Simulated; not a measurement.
# SrHfN2: how the settings move a single-point run

How sensitive is a single-point run of SrHfN2 to its settings? A reference run comes first, then six runs with altered input. The cell is built on a prototype (ordering on rocksalt) and needn't be the phase found in nature.

Computed with an electronic-structure code (reference: DFT, PBE, plane waves, PAW, unless a step's input says otherwise).

## Step 1: Starting point

Symmetry: P4/mmm, No. 123, tetragonal system. Conventional cell: a = 3.448 Å, b = 3.448 Å, c = 4.801 Å, α = 90.00°, β = 90.00°, γ = 90.00°. Sr (site symmetry 4/mmm) is surrounded by 6 N at 2.40 to 2.44 Å. Around N (site symmetry 4/mmm) lie 2 Sr at 2.40 Å and 4 Hf at 2.44 Å. Hf (site symmetry 4/mmm) is surrounded by 6 N at 2.40 to 2.44 Å. N (site symmetry 4/mmm) has 2 Hf at 2.40 Å and 4 Sr at 2.44 Å as nearest neighbours.

Structure file:

```
CELL_PARAMETERS angstrom
3.44771 0.00000 0.00000
0.00000 3.44771 0.00000
0.00000 0.00000 4.80071
ATOMIC_POSITIONS crystal
Sr 0.00000 0.00000 0.00000
N 0.00000 0.00000 0.50000
Hf 0.50000 0.50000 0.50000
N 0.50000 0.50000 0.00000
```

## Step 2: Baseline

Contents of input.yaml:

```yaml
crystal:
  lattice:
    - [3.4477051202, 0.0, 0.0]
    - [0.0, 3.4477051202, 0.0]
    - [0.0, 0.0, 4.8007102497]
  atoms:
    - { symbol: Sr, position: [0.0, 0.0, 0.0] }
    - { symbol: "N", position: [0.0, 0.0, 0.5] }
    - { symbol: Hf, position: [0.5, 0.5, 0.5] }
    - { symbol: "N", position: [0.5, 0.5, 0.0] }
kpoints:
  mp_grid: { grid: [6, 6, 4] }
hamiltonian:
  xc: pbe
scf:
  occupations: { method: fermi_dirac, width: 0.02 }
  n_extra_bands: 5
output:
  forces: true
  stress: true
  eigenvalues: true
  write_density: true
  write_potential: true
  elf: true
  volumetric_format: npy
```

The run is started by

```sh
> dft run input.yaml --threads 4 --pin off --max-ram 3686MiB --backend cpu --events-out ev --progress --plain --runs-dir out
```

Standard output, shortened:

```text
Warning: RAYON_NUM_THREADS=4 ignored (pool sized by the plan → 4); use --threads N
scf.n_extra_bands = 5 over 23 filled bands (N_el = 46.0): the run solves 28 bands
[...]
Pseudopotentials: kind: paw
Pseudopotential: Sr, paw, valence charge 10, recommended cutoff 420 eV (normal), Sr.paw
Pseudopotential: N, paw, valence charge 5, recommended cutoff 420 eV (normal), N.paw
Pseudopotential: Hf, paw, valence charge 26, recommended cutoff 420 eV (normal), Hf.paw
Functional definition: PBE
[...]
Crystal: 4 atoms, lattice volume = 57.064 Å³
Basis set: ecut = 420 eV, 1085 PW (Γ), exchange–correlation on 48×48×72 points (8 copies of the dense FFT grid, shifted against one another)
Bands: 28, of which v1, the nominal top of the filled ones, is band 23 counted from 1 (22 counted from 0)
Symmetry: 16 space group operations
Space group: P4/mmm (ITA 123), of the structure as read, at distance tolerance 3.8e-5 Å
k-points: 30 of 144
[...]
SCF iter   1: F=—  HF=-20036.809414 eV  |F-HF|=—  |Δ(HF+E_count)|=         —  Δρ=4.29e-3  dr2=1.13e-2  ethr=1.77e-3  ⟨swp⟩=6.8  Hψ=3930  notcnv=0
[...]
SCF iter   7: F=-20036.810468 eV  HF=-20036.810468 eV  |F-HF|=2.12e-9  |Δ(HF+E_count)|=   2.48e-8  Δρ=5.81e-6  dr2=1.19e-8  ethr=2.17e-10  ⟨swp⟩=8.7  Hψ=5498  notcnv=0
[...]
SCF converged after 7 iterations
Free energy (F): -20036.810468 eV
[...]
E sigma→0 (E₀):  -20036.809730 eV
Entropy (-TS):   -0.001476 eV (-0.369 meV/atom)
Fermi energy:    14.543368 eV
[...]
--- Forces (eV/Å), atoms counted from 1 ---
  atom   1  Sr    -0.00000000     0.00000000     0.00000000
  atom   2  N     -0.00000000    -0.00000000     0.00000000
  atom   3  Hf     0.00000000    -0.00000000     0.00000000
  atom   4  N     -0.00000000     0.00000000     0.00000000
[...]
--- Stress (GPa, compression-positive) ---
        1.587986       0.000000       0.000000
        0.000000       1.587986       0.000000
        0.000000       0.000000       2.203455
  P = ⅓ Tr σ = 1.7931 GPa (17.931 kbar)
--- Band table (eV; the first three rows and the last of 30) ---
  k-point 0: bands = ["-48.0546", "-17.5385", "-16.6248", "-16.6248", "-16.5506", "-0.2338", "0.4615", "0.4813", "0.4813", "1.9003", "1.9461", "1.9461", "1.9758", "2.0011", "2.0229", "2.0276", "2.0276", "12.8280", "12.9572", "12.9572", "13.4556", "14.2050", "14.7586", "14.7586", [...]
[...]
```

It took 2.3 s on 4 threads of Arm Neoverse N1, shared host; peak memory 0.38 GiB.

## Step 3: Variant: mixing.ndim 2

Edit input.yaml of step 2 so:

```diff
@@ -17,2 +17,4 @@
   n_extra_bands: 5
+  mixing: { ndim: 2 }
+  max_iter: 60
 output:
@@ -21,5 +23 @@
   eigenvalues: true
-  write_density: true
-  write_potential: true
-  elf: true
-  volumetric_format: npy
```

The run is started by

```sh
> dft run input.yaml --threads 4 --pin off --max-ram 3686MiB --backend cpu --events-out ev --progress --plain --runs-dir out
```

Standard output, shortened:

```text
Warning: RAYON_NUM_THREADS=4 ignored (pool sized by the plan → 4); use --threads N
scf.n_extra_bands = 5 over 23 filled bands (N_el = 46.0): the run solves 28 bands
[...]
[... 5 set-up lines as earlier in the session ...]
[...]
Crystal: 4 atoms, lattice volume = 57.064 Å³
Basis set: ecut = 420 eV, 1085 PW (Γ), exchange–correlation on 48×48×72 points (8 copies of the dense FFT grid, shifted against one another)
Bands: 28, of which v1, the nominal top of the filled ones, is band 23 counted from 1 (22 counted from 0)
[... 2 set-up lines as earlier in the session ...]
k-points: 30 of 144
[...]
SCF iter   1: F=—  HF=-20036.809414 eV  |F-HF|=—  |Δ(HF+E_count)|=         —  Δρ=4.29e-3  dr2=1.13e-2  ethr=1.77e-3  ⟨swp⟩=6.8  Hψ=3930  notcnv=0
[...]
SCF iter   8: F=-20036.810468 eV  HF=-20036.810468 eV  |F-HF|=1.22e-8  |Δ(HF+E_count)|=   1.58e-8  Δρ=6.69e-6  dr2=2.03e-8  ethr=2.17e-10  ⟨swp⟩=6.8  Hψ=3155  notcnv=0
[...]
SCF converged after 8 iterations
Free energy (F): -20036.810468 eV
[...]
E sigma→0 (E₀):  -20036.809730 eV
Entropy (-TS):   -0.001476 eV (-0.369 meV/atom)
Fermi energy:    14.543374 eV
[...]
--- Forces (eV/Å), atoms counted from 1 ---
  atom   1  Sr    -0.00000000     0.00000000     0.00000000
  atom   2  N      0.00000000     0.00000000     0.00000000
  atom   3  Hf    -0.00000000    -0.00000000     0.00000000
  atom   4  N      0.00000000    -0.00000000     0.00000000
[...]
--- Stress (GPa, compression-positive) ---
        1.588147       0.000000       0.000000
        0.000000       1.588147       0.000000
        0.000000       0.000000       2.203489
  P = ⅓ Tr σ = 1.7933 GPa (17.933 kbar)
--- Band table (eV; the first three rows and the last of 30) ---
[... band rows left out ...]
[...]
```

It took 1.6 s on 4 threads of Arm Neoverse N1, shared host; peak memory 0.38 GiB.

With the changed mixing the energy agrees within 0.5 meV/atom.

## Step 4: Variant: occupations.width 0.001

Edit input.yaml of step 2 so:

```diff
@@ -15,3 +15,3 @@
 scf:
-  occupations: { method: fermi_dirac, width: 0.02 }
+  occupations: { method: fermi_dirac, width: 0.001 }
   n_extra_bands: 5
@@ -21,5 +21 @@
   eigenvalues: true
-  write_density: true
-  write_potential: true
-  elf: true
-  volumetric_format: npy
```

The run is started by

```sh
> dft run input.yaml --threads 4 --pin off --max-ram 3686MiB --backend cpu --events-out ev --progress --plain --runs-dir out
```

Standard output, shortened:

```text
Warning: RAYON_NUM_THREADS=4 ignored (pool sized by the plan → 4); use --threads N
scf.n_extra_bands = 5 over 23 filled bands (N_el = 46.0): the run solves 28 bands
[...]
[... 5 set-up lines as earlier in the session ...]
[...]
Crystal: 4 atoms, lattice volume = 57.064 Å³
Basis set: ecut = 420 eV, 1085 PW (Γ), exchange–correlation on 48×48×72 points (8 copies of the dense FFT grid, shifted against one another)
Bands: 28, of which v1, the nominal top of the filled ones, is band 23 counted from 1 (22 counted from 0)
[... 2 set-up lines as earlier in the session ...]
k-points: 30 of 144
[...]
SCF iter   1: F=—  HF=-20036.808221 eV  |F-HF|=—  |Δ(HF+E_count)|=         —  Δρ=4.67e-3  dr2=1.41e-2  ethr=1.77e-3  ⟨swp⟩=6.9  Hψ=3942  notcnv=0
[...]
SCF iter   7: F=-20036.809373 eV  HF=-20036.809373 eV  |F-HF|=8.97e-9  |Δ(HF+E_count)|=   4.36e-8  Δρ=6.41e-6  dr2=1.82e-8  ethr=2.17e-10  ⟨swp⟩=8.4  Hψ=3698  notcnv=0
[...]
SCF converged after 7 iterations
Free energy (F): -20036.809373 eV
[...]
E sigma→0 (E₀):  -20036.809353 eV
Entropy (-TS):   -0.000039 eV (-0.010 meV/atom)
Fermi energy:    14.564076 eV
[...]
--- Forces (eV/Å), atoms counted from 1 ---
  atom   1  Sr    -0.00000000     0.00000000     0.00000000
  atom   2  N      0.00000000     0.00000000     0.00000000
  atom   3  Hf     0.00000000     0.00000000     0.00000000
  atom   4  N      0.00000000     0.00000000     0.00000000
[...]
--- Stress (GPa, compression-positive) ---
        1.731187       0.000000       0.000000
        0.000000       1.731187       0.000000
        0.000000       0.000000       2.129884
  P = ⅓ Tr σ = 1.8641 GPa (18.641 kbar)
--- Band table (eV; the first three rows and the last of 30) ---
[... band rows left out ...]
[...]
```

Run time: 1.6 s. Hardware: 4 threads of Arm Neoverse N1, shared host; peak memory 0.37 GiB.

Changing the smearing leaves the energy as it was (+0.1 meV/atom).

## Step 5: Variant: occupations.width 0.5

Edit input.yaml of step 2 so:

```diff
@@ -15,3 +15,3 @@
 scf:
-  occupations: { method: fermi_dirac, width: 0.02 }
+  occupations: { method: fermi_dirac, width: 0.5 }
   n_extra_bands: 5
@@ -21,5 +21 @@
   eigenvalues: true
-  write_density: true
-  write_potential: true
-  elf: true
-  volumetric_format: npy
```

The run is started by

```sh
> dft run input.yaml --threads 4 --pin off --max-ram 3686MiB --backend cpu --events-out ev --progress --plain --runs-dir out
```

Standard output:

```text
Warning: RAYON_NUM_THREADS=4 ignored (pool sized by the plan → 4); use --threads N
scf.n_extra_bands = 5 over 23 filled bands (N_el = 46.0): the run solves 28 bands
Engine: dft, aarch64-unknown-linux-gnu
[... 5 set-up lines as earlier in the session ...]
  parameter kappa = 0.804
  parameter beta = 0.06672455060314922
  exchange = pbe_x(kappa = kappa, mu = beta*pi^2/3)
  correlation = pbe_c(beta = beta)
Crystal: 4 atoms, lattice volume = 57.064 Å³
Basis set: ecut = 420 eV, 1085 PW (Γ), exchange–correlation on 48×48×72 points (8 copies of the dense FFT grid, shifted against one another)
Bands: 28, of which v1, the nominal top of the filled ones, is band 23 counted from 1 (22 counted from 0)
[... 2 set-up lines as earlier in the session ...]
k-points: 30 of 144
Non-local potential: Sr, projectors of the file, l = 0: 3, l = 1: 2, l = 2: 2
Non-local potential: N, projectors of the file, l = 0: 2, l = 1: 2, l = 2: 1
Non-local potential: Hf, projectors of the file, l = 0: 3, l = 1: 2, l = 2: 2, l = 3: 3
PAW form: soft (Blöchl's): semilocal exchange-correlation on the pseudo side does not see the compensation charge
PAW one-centre angular grid: Sr, 110 points (default); XC on 64 Gauss nodes
PAW one-centre angular grid: N, 110 points (default); XC on 64 Gauss nodes
PAW one-centre angular grid: Hf, 590 points (default); XC on 64 Gauss nodes
Initial density: superposition of atomic densities (neutral atoms: chi_scale 0, normalization atom), corrected by the library's trained network
Initial wavefunctions: pseudopotential atomic-orbital guess
Functional: x = pbe(κ = 0.804, μ = 0.2195149727645171), c = pbe(β = 0.06672455060314922)
SCF iter   1: F=—  HF=-20037.265239 eV  |F-HF|=—  |Δ(HF+E_count)|=         —  Δρ=1.40e-2  dr2=2.45e-1  ethr=1.77e-3  ⟨swp⟩=6.0  Hψ=3628  notcnv=0
preconditioner: auto → Kerker (q_TF=auto, 2.632 Å⁻¹)  [metal: Δε(μ)=0.073 eV  Ē_g=17.048 eV  σ=0.500 eV  W_gap=0.04  n_scr=20 (ndim 8)  ℏωp=32.6 eV  f_vac=0.000  D(μ)=1.14/eV (n_scr^D=6)]
SCF iter   2: F=—  HF=-20037.243714 eV  |F-HF|=—  |Δ(HF+E_count)|=   2.15e-2  Δρ=6.71e-3  dr2=7.26e-2  ethr=5.32e-4  ⟨swp⟩=1.0  Hψ=1080  notcnv=0
SCF iter   3: F=—  HF=-20037.232822 eV  |F-HF|=—  |Δ(HF+E_count)|=   1.09e-2  Δρ=1.48e-3  dr2=4.84e-3  ethr=1.58e-4  ⟨swp⟩=1.9  Hψ=931  notcnv=0
SCF iter   4: F=—  HF=-20037.232010 eV  |F-HF|=—  |Δ(HF+E_count)|=   8.12e-4  Δρ=8.97e-4  dr2=7.45e-4  ethr=1.05e-5  ⟨swp⟩=2.1  Hψ=1540  notcnv=0
SCF iter   5: F=—  HF=-20037.231454 eV  |F-HF|=—  |Δ(HF+E_count)|=   5.56e-4  Δρ=4.06e-4  dr2=9.62e-5  ethr=1.62e-6  ⟨swp⟩=2.0  Hψ=1461  notcnv=0
SCF iter   6: F=—  HF=-20037.231483 eV  |F-HF|=—  |Δ(HF+E_count)|=   2.91e-5  Δρ=1.14e-4  dr2=1.51e-5  ethr=2.09e-7  ⟨swp⟩=2.0  Hψ=1222  notcnv=0
SCF iter   7: F=—  HF=-20037.231481 eV  |F-HF|=—  |Δ(HF+E_count)|=   2.35e-6  Δρ=3.57e-5  dr2=8.04e-7  ethr=3.29e-8  ⟨swp⟩=2.0  Hψ=1158  notcnv=0
SCF iter   8: F=-20037.231480 eV  HF=-20037.231480 eV  |F-HF|=6.11e-9  |Δ(HF+E_count)|=   4.43e-8  Δρ=7.91e-6  dr2=2.46e-8  ethr=2.17e-10  ⟨swp⟩=6.8  Hψ=4363  notcnv=0
SCF 1 converged in 8 iterations: F = -20037.231480 eV  dr2 = 2.46e-8
SCF converged after 8 iterations
Free energy (F): -20037.231480 eV
Harris-Foulkes:  -20037.231480 eV  (|F-HF|=6.11e-9)
Internal energy: -20036.271225 eV  (E = F + TS)
E sigma→0 (E₀):  -20036.751353 eV
Entropy (-TS):   -0.960255 eV (-240.064 meV/atom)
Fermi energy:    14.783836 eV
--- Per-component energies (eV) ---
  E_band       = -45.505990
  E_kinetic    = 928.419959
  E_local      = -6768.939094  (includes V_loc(G=0)·N_el)
  E_nonlocal   = -950.298687
  E_hartree    = 2988.494630
  E_xc         = -594.628811
  E_vxc        = -582.622299  (∫ρ·V_xc dr)
  E_paw        = -9873.363382  (= ΣΔE_a)
  E_vpaw       = 1350.950978  (= ΣTr[D̂ρ^β])
  E_aug_tail   = 0.000179  (compensation charges beyond the density's cutoff)
  E_ewald      = -5765.956019
  E_smearing   = -0.960255  (= −TS)
  E_closure    = 0.000000  (closes the sum)
  Σ components = -20037.231480   (vs F -20037.231480, Δ=0.00e0)
--- Forces (eV/Å), atoms counted from 1 ---
  atom   1  Sr     0.00000000     0.00000000     0.00000000
  atom   2  N     -0.00000000    -0.00000000     0.00000000
  atom   3  Hf     0.00000000     0.00000000     0.00000000
  atom   4  N      0.00000000     0.00000000     0.00000000
  max |Σ_I F_I| component: 1.87e-29 eV/Å
--- Stress (GPa, compression-positive) ---
        1.583966       0.000000       0.000000
        0.000000       1.583966       0.000000
        0.000000       0.000000       4.075292
  P = ⅓ Tr σ = 2.4144 GPa (24.144 kbar)
--- Band table (eV; the first three rows and the last of 30) ---
  k-point 0: bands = ["-47.8281", "-17.7030", "-16.3910", "-16.3822", "-16.3822", "-0.3559", "0.3146", "0.3146", "0.5453", "1.7271", "2.1931", "2.1931", "2.2055", "2.2249", "2.2315", "2.2421", "2.2421", "12.7358", "13.0669", "13.0669", "13.6087", "14.1854", "14.5639", "14.5639", "16.6827", "16.6827", "17.0324", "17.7487"]
  k-point 1: bands = ["-47.8281", "-17.7146", "-16.3819", "-16.3819", "-16.3776", "-1.1854", "0.3149", "0.3149", "1.6781", "1.8704", "2.1927", "2.1927", "2.2053", "2.2248", "2.2410", "2.2410", "2.3247", "11.7507", "12.7437", "12.9473", "12.9473", "13.7423", "14.2432", "14.2432", "17.2922", "17.5415", "17.5415", "17.7880"]
  k-point 2: bands = ["-47.8281", "-17.7260", "-16.3816", "-16.3816", "-16.3643", "-1.6039", "0.3152", "0.3152", "1.8744", "2.1922", "2.1922", "2.2051", "2.2248", "2.2400", "2.2400", "2.4406", "2.5940", "10.8932", "11.6703", "12.8354", "12.8354", "13.8961", "14.0284", "14.0284", "17.4318", "17.6729", "17.8285", "18.4474"]
  k-point 29: bands = ["-47.8153", "-17.5086", "-16.5493", "-16.5493", "-16.3631", "-1.1783", "-0.5585", "-0.5585", "1.8674", "2.2017", "2.2017", "2.2134", "2.2221", "2.2294", "2.2294", "2.4703", "2.8726", "11.1248", "11.3318", "11.3318", "12.2565", "13.5055", "13.5055", "17.2198", "17.2198", "19.3304", "19.5798", "19.8475"]
```

Run time: 1.9 s. Hardware: 4 threads of Arm Neoverse N1, shared host; peak memory 0.38 GiB.

Changing the smearing moves the energy by +14.6 meV/atom (σ→0 values), and the pressure goes from 1.8 to 2.4 GPa.

(Part 1 of 2 ends here.)
